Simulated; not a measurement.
# Kr²⁺ in [Ar] 3d10 4p4 5s2: an all-electron calculation

What are the levels of the krypton ion Kr2+, how large are its shells, and how does its energy divide?

Program: a radial shooting solver on a logarithmic mesh, Libxc functionals. Level of theory: Dirac Kohn-Sham, BP86, spin-unpolarised, spherical densities, finite nucleus; open shells fill j = l - 1/2 first. These are calculated values, not measurements, unless marked.

### Step 1. The atom as given

- element: krypton (Z = 36)
- charge: +2
- electrons: 34
- configuration: [Ar] 3d10 4p4 5s2
- nuclear rms radius: 4.1884 fm

In the logs a row gives level, spin channel, occupation and eigenvalue; Etot, Ekin, Encl (electron-nucleus), Eh (Hartree) and Exc are energies, all in hartree; err is the last residual, it the number of iterations.

### Step 2. The calculation

Settings of this run:

```text
Z 36
configuration [Ar] 3d10 4p4 5s2 4s0 4d0 5p0 4f0
relativity Dirac
functional b88,p86
spin unpolarised
j_filling energy
nucleus finite rms 4.1884 fm
c 137.035999084
```

On the command line:

```console
$ python run_ks.py task.json out
```

All runs below come from this command, one after another.

Output:

```text
1s1/2   1   2.0000        -521.82924666
2s1/2   1   2.0000         -70.04824768
2p1/2   1   2.0000         -63.45465388
2p3/2   1   4.0000         -61.47491422
3s1/2   1   2.0000         -11.22346887
3p1/2   1   2.0000          -8.89421776
3p3/2   1   4.0000          -8.60220062
3d3/2   1   4.0000          -4.54066024
3d5/2   1   6.0000          -4.49233518
4p1/2   1   2.0000          -1.53361486
4p3/2   1   2.0000          -1.49794045
5s1/2   1   2.0000          -0.62070134
4s1/2   1   0.0000          -2.10995113
4d3/2   1   0.0000          -0.69880576
4d5/2   1   0.0000          -0.69534398
5p1/2   1   0.0000          -0.47270295
5p3/2   1   0.0000          -0.46559067
4f5/2   1   0.0000          -0.22867383
4f7/2   1   0.0000          -0.22865420
Etot -2787.0071503171725
Ekin 2862.082584531336
Encl -6685.3224691118085
Eh 1132.1187838927463
Exc -95.8860496294464
err 4.073625452734814e-09
it 15
```

Residual by iteration: 6.5e+00, 3.2e+00, 4.5e-01, 2.5e-01, 9.2e-02, 5.0e-03, 5.7e-04, 3.7e-04, 2.2e-05, 1.3e-05, 4.8e-06, 1.1e-07, 8.4e-09, 4.1e-09, 4.1e-09.

### Step 3. Radial structure

From the orbitals of this run (lengths in bohr):

| level | occupation | energy (eV) | <r> | outermost maximum (interpolated) | 90 % within | nodes |
| --- | --- | --- | --- | --- | --- | --- |
| 1s1/2 | 2 | -14199.7 | 0.04148 | 0.0271 | 0.0742 | 0 |
| 2s1/2 | 2 | -1906.1 | 0.1832 | 0.154 | 0.284 | 1 |
| 2p1/2 | 2 | -1726.7 | 0.1573 | 0.121 | 0.257 | 0 |
| 2p3/2 | 4 | -1672.8 | 0.1613 | 0.124 | 0.263 | 0 |
| 3s1/2 | 2 | -305.41 | 0.5296 | 0.467 | 0.787 | 2 |
| 3p1/2 | 2 | -242.02 | 0.5325 | 0.457 | 0.812 | 1 |
| 3p3/2 | 4 | -234.08 | 0.5428 | 0.466 | 0.827 | 1 |
| 3d3/2 | 4 | -123.56 | 0.5494 | 0.409 | 0.898 | 0 |
| 3d5/2 | 6 | -122.24 | 0.5532 | 0.412 | 0.904 | 0 |
| 4s1/2 | 0 | -57.415 | 1.435 | 1.28 | 2.09 | 3 |
| 4p1/2 | 2 | -41.732 | 1.603 | 1.40 | 2.37 | 2 |
| 4p3/2 | 2 | -40.761 | 1.629 | 1.43 | 2.40 | 2 |
| 4d3/2 | 0 | -19.015 | 2.268 | 1.88 | 3.47 | 1 |
| 4d5/2 | 0 | -18.921 | 2.278 | 1.89 | 3.48 | 1 |
| 5s1/2 | 2 | -16.890 | 3.377 | 3.15 | 4.80 | 4 |
| 5p1/2 | 0 | -12.863 | 3.868 | 3.62 | 5.51 | 3 |
| 5p3/2 | 0 | -12.669 | 3.912 | 3.66 | 5.57 | 3 |
| 4f5/2 | 0 | -6.223 | 4.592 | 3.93 | 6.99 | 0 |
| 4f7/2 | 0 | -6.222 | 4.593 | 3.93 | 6.99 | 0 |

The radial density on a logarithmic grid:

| r (bohr) | 4πr²ρ (e/bohr) |
| --- | --- |
| 0.00185 | 1.494 |
| 0.00284 | 3.200 |
| 0.00435 | 6.509 |
| 0.00664 | 12.51 |
| 0.0101 | 22.04 |
| 0.0155 | 34.10 |
| 0.0239 | 43.70 |
| 0.0365 | 43.46 |
| 0.0558 | 37.39 |
| 0.0852 | 43.06 |
| 0.130 | 53.46 |
| 0.201 | 38.76 |
| 0.306 | 30.90 |
| 0.468 | 36.38 |
| 0.716 | 17.77 |
| 1.09 | 5.352 |
| 1.68 | 2.878 |
| 2.57 | 1.239 |
| 3.93 | 0.6345 |
| 6.01 | 0.05281 |

Radial Coulomb (F) and exchange (G) integrals, eV:

| integral | shells | value |
| --- | --- | --- |
| F0 | 5s1/2, 5s1/2 | 7.231 |
| F0 | 5s1/2, 4p3/2 | 8.856 |
| G1 | 5s1/2, 4p3/2 | 0.847 |
| F0 | 5s1/2, 4p1/2 | 8.878 |
| G1 | 5s1/2, 4p1/2 | 0.823 |
| F0 | 5s1/2, 3d5/2 | 9.800 |
| G2 | 5s1/2, 3d5/2 | 0.321 |
| F0 | 5s1/2, 4s1/2 | 9.020 |
| G0 | 5s1/2, 4s1/2 | 0.535 |
| F0 | 4p3/2, 4p3/2 | 15.039 |

X-ray form factor f at sin θ/λ (1/Å): 0.05: 33.24, 0.15: 29.43, 0.25: 26.04, 0.4: 21.60, 0.6: 16.59, 1: 9.75, 1.5: 6.40.

### Step 4. Summary of results

```
                        quantity                   value
                    total energy     -2787.00715 hartree
exchange-correlation share of it                  3.44 %
                            −T/E                  1.0269
          highest occupied level       5s1/2, -16.890 eV
    most extended occupied level  5s1/2, <r> = 3.38 bohr
 radius at density 0.001 e/bohr³               4.75 bohr
    maxima of the radial density                       3
```

**Reading.** The radial density shows 3 maxima for 5 occupied principal shells; where shells overlap, one shows as a shoulder or not at all. Relativity lifts −T/E to 1.027. This is not the tabulated ground configuration, so its levels and sizes aren't those of the ground state, and no measured value stands beside it.

Time and hardware: the run behind this needed 0.16 s of wall time on one thread (processor not recorded).
